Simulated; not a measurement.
# PbS: response at fixed volumes, part 2 of 2

Aim: for PbS, find the volume at zero pressure and see how it responds at chosen volumes.

DFT LDA, scalar-relativistic, plane waves, PAW. Earlier steps stand in the parts before. This is a trial structure built by rule; it need not be a known or stable form of this composition.

## (5) Elastic constants at 0.936 V0

The input, input.yaml:

```yaml
crystal:
  lattice:
    - [0.0, 3.1766, 3.1766]
    - [3.1766, 0.0, 3.1766]
    - [3.1766, 3.1766, 0.0]
  atoms:
    - { symbol: Pb, position: [0.0, 0.0, 0.0] }
    - { symbol: S, position: [0.25, 0.25, 0.25] }
basis:
  ecutwfc: 420
kpoints:
  mp_grid: { grid: [10, 10, 10] }
hamiltonian:
  xc: lda
scf:
  occupations: { method: fixed }
output:
  forces: true
  stress: true
  eigenvalues: true
  polarization: {}
elastic:
  mode: relaxed_ion
  stencil: two_point
```

Started as:

```sh
> dft run input.yaml --threads 1 --pin off --max-ram 1228MiB --backend cpu --events-out ev --progress --plain --runs-dir out
```

Standard output:

```text
Warning: RAYON_NUM_THREADS=1 ignored (pool sized by the plan → 1); use --threads N
Engine: dft, x86_64-unknown-linux-gnu
Pseudopotentials: kind: paw
Pseudopotential: Pb, paw, valence charge 14, recommended cutoff 420 eV (normal), Pb.paw
Pseudopotential: S, paw, valence charge 6, recommended cutoff 420 eV (normal), S.paw
Functional definition: SPW92
  exchange = slater_x
  correlation = pw_c
Crystal: 2 atoms, lattice volume = 64.109 Å³
Basis set: ecut = 420 eV, 1243 PW (Γ)
Bands: 14, of which v1, the nominal top of the filled ones, is band 10 counted from 1 (9 counted from 0)
Symmetry: 24 space group operations
Space group: F-43m (ITA 216), of the structure as read, at distance tolerance 4.0e-5 Å
k-points: 47 of 1000 (time reversal used)
Non-local potential: Pb, projectors of the file, l = 0: 2, l = 1: 2, l = 2: 2, l = 3: 2
Non-local potential: S, projectors of the file, l = 0: 2, l = 1: 2, l = 2: 2
PAW form: soft (Blöchl's): semilocal exchange-correlation on the pseudo side does not see the compensation charge
PAW frozen core: Pb, regenerated for the run's functional, and the local potential with it (the file was generated under x = pbe(κ = 0.804, μ = 0.2195149727645171), c = pbe(β = 0.06672455060314922))
PAW frozen core: S, regenerated for the run's functional, and the local potential with it (the file was generated under x = pbe(κ = 0.804, μ = 0.2195149727645171), c = pbe(β = 0.06672455060314922))
PAW one-centre angular grid: Pb, 590 points (default); XC on 64 Gauss nodes
PAW one-centre angular grid: S, 110 points (default); XC on 64 Gauss nodes
Initial density: superposition of atomic densities (neutral atoms: chi_scale 0, normalization atom), corrected by the library's trained network
Initial wavefunctions: pseudopotential atomic-orbital guess
Functional: x = slater, c = lda
SCF iter   1: F=—  HF=-12472.323636 eV  |F-HF|=—  |Δ(HF+E_count)|=         —  Δρ=4.43e-3  dr2=1.16e-2  ethr=1.77e-3  ⟨swp⟩=4.8  Hψ=3310  notcnv=0  defer=72
preconditioner: auto → none  [insulator: Δε(μ)=0.289 eV  Ē_g=14.998 eV  n_scr=14 (ndim 8)  ℏωp=20.7 eV  f_vac=0.083  ε∞_Penn≈2.9]
SCF iter   2: F=—  HF=-12472.318529 eV  |F-HF|=—  |Δ(HF+E_count)|=   5.11e-3  Δρ=2.05e-3  dr2=1.95e-3  ethr=5.81e-5  ⟨swp⟩=2.7  Hψ=1373  notcnv=0  defer=85
SCF iter   3: F=—  HF=-12472.318103 eV  |F-HF|=—  |Δ(HF+E_count)|=   4.26e-4  Δρ=7.50e-4  dr2=4.94e-4  ethr=9.77e-6  ⟨swp⟩=3.4  Hψ=1255  notcnv=0  defer=85
SCF iter   4: F=—  HF=-12472.317985 eV  |F-HF|=—  |Δ(HF+E_count)|=   1.18e-4  Δρ=1.54e-4  dr2=6.63e-6  ethr=2.47e-6  ⟨swp⟩=2.0  Hψ=792  notcnv=0  defer=84
SCF iter   5: F=—  HF=-12472.317989 eV  |F-HF|=—  |Δ(HF+E_count)|=   4.44e-6  Δρ=3.63e-5  dr2=6.00e-7  ethr=3.31e-8  ⟨swp⟩=2.0  Hψ=1128  notcnv=0  defer=53
SCF iter   6: F=—  HF=-12472.317990 eV  |F-HF|=—  |Δ(HF+E_count)|=   6.47e-7  Δρ=8.48e-6  dr2=2.87e-8  ethr=3.00e-9  ⟨swp⟩=2.0  Hψ=1105  notcnv=0  defer=47
SCF iter   7: F=—  HF=-12472.317990 eV  |F-HF|=—  |Δ(HF+E_count)|=   4.09e-9  Δρ=8.56e-7  dr2=4.08e-10  ethr=1.43e-10  ⟨swp⟩=2.1  Hψ=1085  notcnv=0  defer=47
SCF iter   8: F=—  HF=-12472.317990 eV  |F-HF|=—  |Δ(HF+E_count)|=  2.31e-10  Δρ=1.64e-7  dr2=2.69e-11  ethr=2.04e-12  ⟨swp⟩=2.0  Hψ=1119  notcnv=0  defer=47
SCF iter   9: F=—  HF=-12472.317990 eV  |F-HF|=—  |Δ(HF+E_count)|=  5.46e-12  Δρ=4.24e-8  dr2=1.43e-12  ethr=1.35e-13 (applied; sched 1.00e-12)  ⟨swp⟩=2.8  Hψ=1137  notcnv=0  defer=47
SCF iter  10: F=-12472.317990 eV  HF=-12472.317990 eV  |F-HF|=1.82e-12  |Δ(HF+E_count)|=  5.46e-12  Δρ=1.50e-9  dr2=9.42e-16  ethr=1.00e-12  ⟨swp⟩=7.1  Hψ=3627  notcnv=0
SCF 1 converged in 10 iterations: F = -12472.317990 eV  dr2 = 9.42e-16
Crystal: 2 atoms, lattice volume = 63.981 Å³
Symmetry: 8 space group operations
k-points: 102 of 1000 (time reversal used)
Initial density: handed on by an earlier stage of this run
Initial wavefunctions: pseudopotential atomic-orbital guess (no wavefunctions were taken with the density)
iter 1 solved again at ethr=8.23e-6 eV; its pass at ethr=3.10e-3 eV (dr2=1.65e-3 eV) is discarded
SCF iter   1: F=—  HF=-12472.316853 eV  |F-HF|=—  |Δ(HF+E_count)|=         —  Δρ=2.10e-3  dr2=2.19e-3  ethr=8.23e-6  ⟨swp⟩=2.2  Hψ=10544  notcnv=0  defer=198
preconditioner: auto → none  [insulator: Δε(μ)=0.318 eV  Ē_g=15.000 eV  n_scr=14 (ndim 8)  ℏωp=20.8 eV  f_vac=0.089  ε∞_Penn≈2.9]
SCF iter   2: F=—  HF=-12472.315840 eV  |F-HF|=—  |Δ(HF+E_count)|=   1.01e-3  Δρ=4.69e-4  dr2=8.32e-5  ethr=8.23e-6  ⟨swp⟩=2.7  Hψ=2769  notcnv=0  defer=197
SCF iter   3: F=—  HF=-12472.315806 eV  |F-HF|=—  |Δ(HF+E_count)|=   3.32e-5  Δρ=1.68e-4  dr2=1.14e-5  ethr=4.16e-7  ⟨swp⟩=2.7  Hψ=2507  notcnv=0  defer=157
SCF iter   4: F=—  HF=-12472.315810 eV  |F-HF|=—  |Δ(HF+E_count)|=   3.20e-6  Δρ=8.69e-5  dr2=1.01e-5  ethr=5.71e-8  ⟨swp⟩=2.0  Hψ=2096  notcnv=0  defer=143
SCF iter   5: F=—  HF=-12472.315806 eV  |F-HF|=—  |Δ(HF+E_count)|=   3.19e-6  Δρ=1.64e-5  dr2=9.09e-8  ethr=5.04e-8  ⟨swp⟩=2.0  Hψ=1779  notcnv=0  defer=116
SCF iter   6: F=—  HF=-12472.315807 eV  |F-HF|=—  |Δ(HF+E_count)|=   2.79e-7  Δρ=2.03e-6  dr2=3.05e-9  ethr=4.55e-10  ⟨swp⟩=2.1  Hψ=1967  notcnv=0  defer=107
SCF iter   7: F=—  HF=-12472.315807 eV  |F-HF|=—  |Δ(HF+E_count)|=  7.51e-10  Δρ=3.79e-7  dr2=5.95e-11  ethr=1.52e-11  ⟨swp⟩=2.2  Hψ=2049  notcnv=0  defer=107
SCF iter   8: F=—  HF=-12472.315807 eV  |F-HF|=—  |Δ(HF+E_count)|=  9.09e-12  Δρ=3.76e-8  dr2=8.05e-13  ethr=2.97e-13 (applied; sched 1.00e-12)  ⟨swp⟩=2.3  Hψ=2230  notcnv=0  defer=107
SCF iter   9: F=-12472.315807 eV  HF=-12472.315807 eV  |F-HF|=0.00e0  |Δ(HF+E_count)|=  1.82e-12  Δρ=4.80e-9  dr2=1.81e-14  ethr=1.00e-12  ⟨swp⟩=5.0  Hψ=5140  notcnv=0
SCF 2 converged in 9 iterations: F = -12472.315807 eV  dr2 = 1.81e-14
NSCF: frozen V_eff on 105 k-points
Crystal: 2 atoms, lattice volume = 64.237 Å³
iter 1 solved again at ethr=1.42e-5 eV; its pass at ethr=3.10e-3 eV (dr2=2.84e-3 eV) is discarded
SCF iter   1: F=—  HF=-12472.321134 eV  |F-HF|=—  |Δ(HF+E_count)|=         —  Δρ=2.09e-3  dr2=2.18e-3  ethr=1.42e-5  ⟨swp⟩=2.6  Hψ=10353  notcnv=0  defer=197
preconditioner: auto → none  [insulator: Δε(μ)=0.351 eV  Ē_g=15.061 eV  n_scr=14 (ndim 8)  ℏωp=20.7 eV  f_vac=0.089  ε∞_Penn≈2.9]
SCF iter   2: F=—  HF=-12472.320129 eV  |F-HF|=—  |Δ(HF+E_count)|=   1.01e-3  Δρ=4.67e-4  dr2=8.30e-5  ethr=1.09e-5  ⟨swp⟩=2.6  Hψ=2746  notcnv=0  defer=199
SCF iter   3: F=—  HF=-12472.320096 eV  |F-HF|=—  |Δ(HF+E_count)|=   3.29e-5  Δρ=1.67e-4  dr2=1.14e-5  ethr=4.15e-7  ⟨swp⟩=3.0  Hψ=2532  notcnv=0  defer=184
SCF iter   4: F=—  HF=-12472.320098 eV  |F-HF|=—  |Δ(HF+E_count)|=   1.40e-6  Δρ=8.75e-5  dr2=1.03e-5  ethr=5.70e-8  ⟨swp⟩=2.0  Hψ=2085  notcnv=0  defer=125
SCF iter   5: F=—  HF=-12472.320095 eV  |F-HF|=—  |Δ(HF+E_count)|=   2.62e-6  Δρ=1.64e-5  dr2=9.15e-8  ethr=5.13e-8  ⟨swp⟩=2.0  Hψ=1778  notcnv=0  defer=112
SCF iter   6: F=—  HF=-12472.320095 eV  |F-HF|=—  |Δ(HF+E_count)|=   1.55e-7  Δρ=2.03e-6  dr2=3.06e-9  ethr=4.58e-10  ⟨swp⟩=2.1  Hψ=1992  notcnv=0  defer=100
SCF iter   7: F=—  HF=-12472.320095 eV  |F-HF|=—  |Δ(HF+E_count)|=  7.40e-10  Δρ=3.67e-7  dr2=5.51e-11  ethr=1.53e-11  ⟨swp⟩=2.2  Hψ=2004  notcnv=0  defer=100
SCF iter   8: F=—  HF=-12472.320095 eV  |F-HF|=—  |Δ(HF+E_count)|=  3.64e-12  Δρ=3.77e-8  dr2=8.03e-13  ethr=2.76e-13 (applied; sched 1.00e-12)  ⟨swp⟩=2.3  Hψ=2216  notcnv=0  defer=100
SCF iter   9: F=-12472.320095 eV  HF=-12472.320095 eV  |F-HF|=0.00e0  |Δ(HF+E_count)|=  3.64e-12  Δρ=4.92e-9  dr2=1.89e-14  ethr=1.00e-12  ⟨swp⟩=5.0  Hψ=5124  notcnv=0
SCF 3 converged in 9 iterations: F = -12472.320095 eV  dr2 = 1.89e-14
NSCF: frozen V_eff on 105 k-points
Symmetry: 4 space group operations
k-points: 171 of 1000 (time reversal used)
iter 1 solved again at ethr=3.80e-6 eV; its pass at ethr=3.10e-3 eV (dr2=7.60e-4 eV) is discarded
SCF iter   1: F=—  HF=-12472.318325 eV  |F-HF|=—  |Δ(HF+E_count)|=         —  Δρ=9.86e-4  dr2=6.80e-4  ethr=3.80e-6  ⟨swp⟩=2.1  Hψ=17696  notcnv=0  defer=337
preconditioner: auto → none  [insulator: Δε(μ)=0.347 eV  Ē_g=15.031 eV  n_scr=14 (ndim 8)  ℏωp=20.7 eV  f_vac=0.089  ε∞_Penn≈2.9]
SCF iter   2: F=—  HF=-12472.318021 eV  |F-HF|=—  |Δ(HF+E_count)|=   3.04e-4  Δρ=3.96e-4  dr2=7.42e-5  ethr=3.40e-6  ⟨swp⟩=2.0  Hψ=3295  notcnv=0  defer=336
SCF iter   3: F=—  HF=-12472.317986 eV  |F-HF|=—  |Δ(HF+E_count)|=   3.49e-5  Δρ=9.84e-5  dr2=5.23e-6  ethr=3.71e-7  ⟨swp⟩=2.9  Hψ=4178  notcnv=0  defer=253
SCF iter   4: F=—  HF=-12472.317984 eV  |F-HF|=—  |Δ(HF+E_count)|=   2.28e-6  Δρ=1.98e-5  dr2=1.39e-7  ethr=2.62e-8  ⟨swp⟩=2.0  Hψ=4104  notcnv=0  defer=243
SCF iter   5: F=—  HF=-12472.317984 eV  |F-HF|=—  |Δ(HF+E_count)|=   9.83e-8  Δρ=5.37e-6  dr2=1.14e-8  ethr=6.94e-10  ⟨swp⟩=2.5  Hψ=3667  notcnv=0  defer=193
SCF iter   6: F=—  HF=-12472.317984 eV  |F-HF|=—  |Δ(HF+E_count)|=   1.34e-9  Δρ=7.09e-7  dr2=5.07e-10  ethr=5.72e-11  ⟨swp⟩=2.0  Hψ=3987  notcnv=0  defer=193
SCF iter   7: F=—  HF=-12472.317984 eV  |F-HF|=—  |Δ(HF+E_count)|=  4.37e-11  Δρ=3.10e-7  dr2=7.26e-11  ethr=2.53e-12  ⟨swp⟩=2.0  Hψ=3211  notcnv=0  defer=193
SCF iter   8: F=—  HF=-12472.317984 eV  |F-HF|=—  |Δ(HF+E_count)|=  1.27e-11  Δρ=1.06e-7  dr2=7.36e-12  ethr=3.63e-13 (applied; sched 1.00e-12)  ⟨swp⟩=2.1  Hψ=3065  notcnv=0  defer=193
SCF iter   9: F=—  HF=-12472.317984 eV  |F-HF|=—  |Δ(HF+E_count)|=  5.46e-12  Δρ=1.78e-8  dr2=1.96e-13  ethr=3.68e-14 (applied; sched 1.00e-12)  ⟨swp⟩=2.7  Hψ=3502  notcnv=0  defer=193
SCF iter  10: F=-12472.317984 eV  HF=-12472.317984 eV  |F-HF|=1.09e-11  |Δ(HF+E_count)|=  5.46e-12  Δρ=1.65e-9  dr2=1.73e-15  ethr=1.00e-12  ⟨swp⟩=4.9  Hψ=8377  notcnv=0
SCF 4 converged in 10 iterations: F = -12472.317984 eV  dr2 = 1.73e-15
relax step   1: F+E_penalty+E_count = -12472.31798356 eV  Δ(F+E_penalty+E_count) = +0.000e0 eV  max|allowed force component| = 1.277e-2 eV/Å  Δτ_max = 0.0000 Å  (10 SCF iters, accepted)
[... 12 lines left out ...]
relax step   2: F+E_penalty+E_count = -12472.31800036 eV  Δ(F+E_penalty+E_count) = -1.680e-5 eV  max|allowed force component| = 4.946e-3 eV/Å  Δτ_max = 0.0021 Å  (8 SCF iters, accepted)
[... 9 lines left out ...]
relax step   3: F+E_penalty+E_count = -12472.31800333 eV  Δ(F+E_penalty+E_count) = -2.966e-6 eV  max|allowed force component| = 1.275e-7 eV/Å  Δτ_max = 0.0006 Å  (8 SCF iters, accepted)
[... 17 lines left out ...]
relax step   1: F+E_penalty+E_count = -12472.31798356 eV  Δ(F+E_penalty+E_count) = +0.000e0 eV  max|allowed force component| = 1.277e-2 eV/Å  Δτ_max = 0.0000 Å  (10 SCF iters, accepted)
[... 10 lines left out ...]
relax step   2: F+E_penalty+E_count = -12472.31800036 eV  Δ(F+E_penalty+E_count) = -1.680e-5 eV  max|allowed force component| = 4.946e-3 eV/Å  Δτ_max = 0.0021 Å  (8 SCF iters, accepted)
[... 9 lines left out ...]
relax step   3: F+E_penalty+E_count = -12472.31800332 eV  Δ(F+E_penalty+E_count) = -2.966e-6 eV  max|allowed force component| = 1.279e-7 eV/Å  Δτ_max = 0.0006 Å  (8 SCF iters, accepted)
iter 1 solved again at ethr=1.00e-12 eV; its pass at ethr=3.10e-3 eV (dr2=2.15e-14 eV) is discarded
SCF iter   1: F=—  HF=-12472.318003 eV  |F-HF|=—  |Δ(HF+E_count)|=         —  Δρ=2.33e-9  dr2=5.11e-15  ethr=1.00e-12  ⟨swp⟩=2.0  Hψ=13248  notcnv=0
SCF iter   2: F=-12472.318003 eV  HF=-12472.318003 eV  |F-HF|=0.00e0  |Δ(HF+E_count)|=  3.64e-12  Δρ=1.14e-9  dr2=1.21e-15  ethr=1.00e-12  ⟨swp⟩=5.0  Hψ=7796  notcnv=0
SCF 11 converged in 2 iterations: F = -12472.318003 eV  dr2 = 1.21e-15
NSCF: frozen V_eff on 174 k-points
NSCF: frozen V_eff on 50 k-points
SCF converged after 10 iterations
Free energy (F): -12472.317990 eV
Harris-Foulkes:  -12472.317990 eV  (|F-HF|=1.82e-12)
Internal energy: -12472.317990 eV  (E = F + TS)
E sigma→0 (E₀):  -12472.317990 eV
Fermi energy:    5.813001 eV
--- Per-component energies (eV) ---
  E_band       = -105.665612
  E_kinetic    = 396.195664
  E_local      = -1492.645001  (includes V_loc(G=0)·N_el)
  E_nonlocal   = 383.713158
  E_hartree    = 583.488592
  E_xc         = -316.155404
  E_vxc        = -222.016648  (∫ρ·V_xc dr)
  E_paw        = -10668.877629  (= ΣΔE_a)
  E_vpaw       = -337.890023  (= ΣTr[D̂ρ^β])
  E_aug_tail   = 0.000053  (compensation charges beyond the density's cutoff)
  E_ewald      = -1358.112908
  E_core_change = 0.075484  (= ΣΔE_core)
  E_smearing   = -0.000000  (= −TS)
  E_closure    = 0.000000  (closes the sum)
  Σ components = -12472.317990   (vs F -12472.317990, Δ=0.00e0)
--- Forces (eV/Å), atoms counted from 1 ---
  atom   1  Pb    -0.00000000     0.00000000    -0.00000000
  atom   2  S      0.00000000    -0.00000000     0.00000000
  max |Σ_I F_I| component: 9.25e-17 eV/Å
--- Stress (GPa, compression-positive) ---
        2.679183       0.000000      -0.000000
        0.000000       2.679183       0.000000
       -0.000000       0.000000       2.679183
  P = ⅓ Tr σ = 2.6792 GPa (26.792 kbar)
--- Band table (eV; the first three rows and the last of 47) ---
  k-point 0: bands = ["-10.8655", "-10.8655", "-10.8655", "-10.7943", "-10.7943", "-7.5700", "0.0672", "3.7433", "3.7433", "3.7433", "8.1200", "8.1200", "8.1200", "10.9172"]
  k-point 1: bands = ["-10.8716", "-10.8633", "-10.8633", "-10.7943", "-10.7943", "-7.4965", "-0.1878", "3.6723", "3.6723", "3.8137", "7.9653", "8.2355", "8.2355", "11.4991"]
  k-point 2: bands = ["-10.8873", "-10.8579", "-10.8579", "-10.7936", "-10.7936", "-7.2895", "-0.8051", "3.5018", "3.5018", "3.8669", "7.9907", "8.5000", "8.5000", "12.4486"]
  k-point 46: bands = ["-10.9504", "-10.8374", "-10.8207", "-10.8030", "-10.7856", "-6.1701", "-2.7865", "2.0021", "2.0212", "5.8130", "7.6634", "9.0912", "10.8897", "11.6270"]
--- Elastic constants: 2 strain directions × 2 members + reference (group order 24) ---
  dense FFT box of the reference and of every strained cell: 32×32×32
  strains applied: 11, 23; error gains: componentwise 1.00 (the most a stress slope's error grows in a printed constant), spectral 1.73 (1 for all six strains in a standard setting)
  C = ∂σ_k/∂η_j (tension-positive GPa; Voigt order 11 22 33 23 13 12):
        49.461     54.409     54.409      0.000      0.000      0.000
        54.409     49.461     54.409      0.000      0.000     -0.000
        54.409     54.409     49.461      0.000     -0.000     -0.000
         0.000     -0.000     -0.000    -17.714      0.000      0.000
        -0.000     -0.000      0.000     -0.000    -17.714      0.000
         0.000     -0.000      0.000      0.000      0.000    -17.714
  reference stress σ⁰ (GPa):     -2.679     -2.679     -2.679     -0.000      0.000     -0.000
  C* (energy form; C + prestress term) asymmetry max|C*_kj − C*_jk| = 3.553e-14 GPa — a small one proves nothing (zero by symmetry where the batch's group is 432, −43m or m−3m); a large one is finite-difference/SCF noise where every solve meets its electron count
  moduli (Voigt/Reuss/Hill, GPa): K = 52.76/52.76/52.76   G = -11.62/-5.11/-8.37   E = -26.50   ν = 0.584
  mechanically stable: NO (min eigenvalue of sym C = -17.71 GPa)
  e, the proper piezoelectric tensor (elastic.mode: relaxed_ion; C/m²; rows x y z; Voigt order 11 22 33 23 13 12):
      -0.00000    0.00000    0.00000   -0.25157   -0.00000    0.00000
       0.00000    0.00000   -0.00000    0.00000   -0.25157    0.00000
      -0.00000    0.00000   -0.00000    0.00000    0.00000   -0.25157
  ±, each entry's uncertainty from the finite density of the strings (C/m²), an estimate: the size of the correction for it that the entry includes:
       0.00000    0.00000    0.00000    0.00897    0.00000    0.00000
       0.00000    0.00000    0.00000    0.00000    0.00897    0.00000
       0.00000    0.00000    0.00000    0.00000    0.00000    0.00897
  the group's symmetry takes up to 5.2e-9 C/m² out of the measured responses: error of the strings' finite density and of the mesh across them, as far as it breaks the symmetry (raise kpoints.mp_grid and any string_points); the largest step of a string from the reference is 0.012 rad
  strain η (Voigt 11):  stress-route row diagonal C_11 = 49.46 GPa, energy-path curvature d²(F+E_count+ΔE)/dδ²/Ω₀ = 49.47 GPa
         δ    σ_11 (GPa)             F (eV)   n_scf  n_hpsi   n_pw
    -2.000e-3      -2.7781      -12472.3158066       9   32155   1267   relax 0 steps, max|allowed force component| 4.44e-16 eV/Å
     2.000e-3      -2.5802      -12472.3200951       9   31899   1281   relax 0 steps, max|allowed force component| 4.44e-16 eV/Å
  strain η (Voigt 23):  stress-route row diagonal C_44 = -17.71 GPa, energy-path curvature d²(F+E_count+ΔE)/dδ²/Ω₀ = -16.37 GPa
         δ    σ_23 (GPa)             F (eV)   n_scf  n_hpsi   n_pw
    -2.000e-3       0.0354      -12472.3180033       2   22696   1271   relax 3 steps, max|allowed force component| 1.28e-7 eV/Å
     2.000e-3      -0.0354      -12472.3180033       2   22813   1271   relax 3 steps, max|allowed force component| 1.28e-7 eV/Å
--- Formal polarisation (Berry phase): one branch of a lattice of values; only differences between neighbouring runs are physical ---
  axis  mesh            electronic          ionic      p = total  spread (rad)  least overlap  resolved gap  δp at fixed H ≤   (phases in cycles; p mod 2; gap in eV; gap and δp judge the states as solved, not the mesh's step, its correction or the SCF's stop)
  b1    10×10×10        0.00000000     1.50000000     1.50000000      0.646302         0.9410        0.9209           4.9e-6
  b2    10×10×10        0.00000000     1.50000000     1.50000000      0.646302         0.9410        0.9209           4.9e-6
  b3    10×10×10        0.00000000     1.50000000     1.50000000      0.646302         0.9410        0.9209           5.0e-6
  quantum along a1:   0.14014898 e/Å² =   224.543418 µC/cm²
  quantum along a2:   0.14014898 e/Å² =   224.543418 µC/cm²
  quantum along a3:   0.14014898 e/Å² =   224.543418 µC/cm²
  P = (  0.14865044,   0.14865044,   0.14865044) e/Å² = (  238.164260,   238.164260,   238.164260) µC/cm²  (mod the quanta)
```

It took 98 s on 1 thread of Intel Xeon 6975P-C (Granite Rapids), shared host; peak memory 0.73 GiB.

The cell stands under 2.7 GPa, so these are stress–strain coefficients at that pressure.

Proper relaxed-ion piezoelectric tensor e (C/m²; columns xx yy zz yz xz xy; signs follow the cell's orientation):

```
x    0.000  0.000  0.000 -0.252  0.000  0.000
y    0.000  0.000  0.000  0.000 -0.252  0.000
z    0.000  0.000  0.000  0.000  0.000 -0.252
```

## (6) Results

What follows sums up all 2 parts.

| quantity | value |
| --- | --- |
| reference volume V0, last point of the coarse search | 34.25 Å³/atom at -0.5 GPa |
| pressure, gap at 0.936 V0 | 2.7 GPa, 0.35 eV |
| C11, C12, C44 (relaxed-ion at 0.936 V0) | 49, 54, -18 GPa |
| largest piezoelectric component e, in size (relaxed-ion at 0.936 V0) | 0.25 C/m² |

**Reading.** The relaxed-ion tensor at 0.936 V0 has an eigenvalue of -17.7 GPa, so some strain lowers the energy: the cell is mechanically unstable. These runs have no spin-orbit coupling; with Pb it would split and shift bands.

The gaps are Kohn-Sham values of a semilocal functional, not quasiparticle or optical gaps. Such gaps usually fall short of the measured ones; spin-orbit coupling, left out here, narrows gaps with Pb, so the two errors partly cancel.
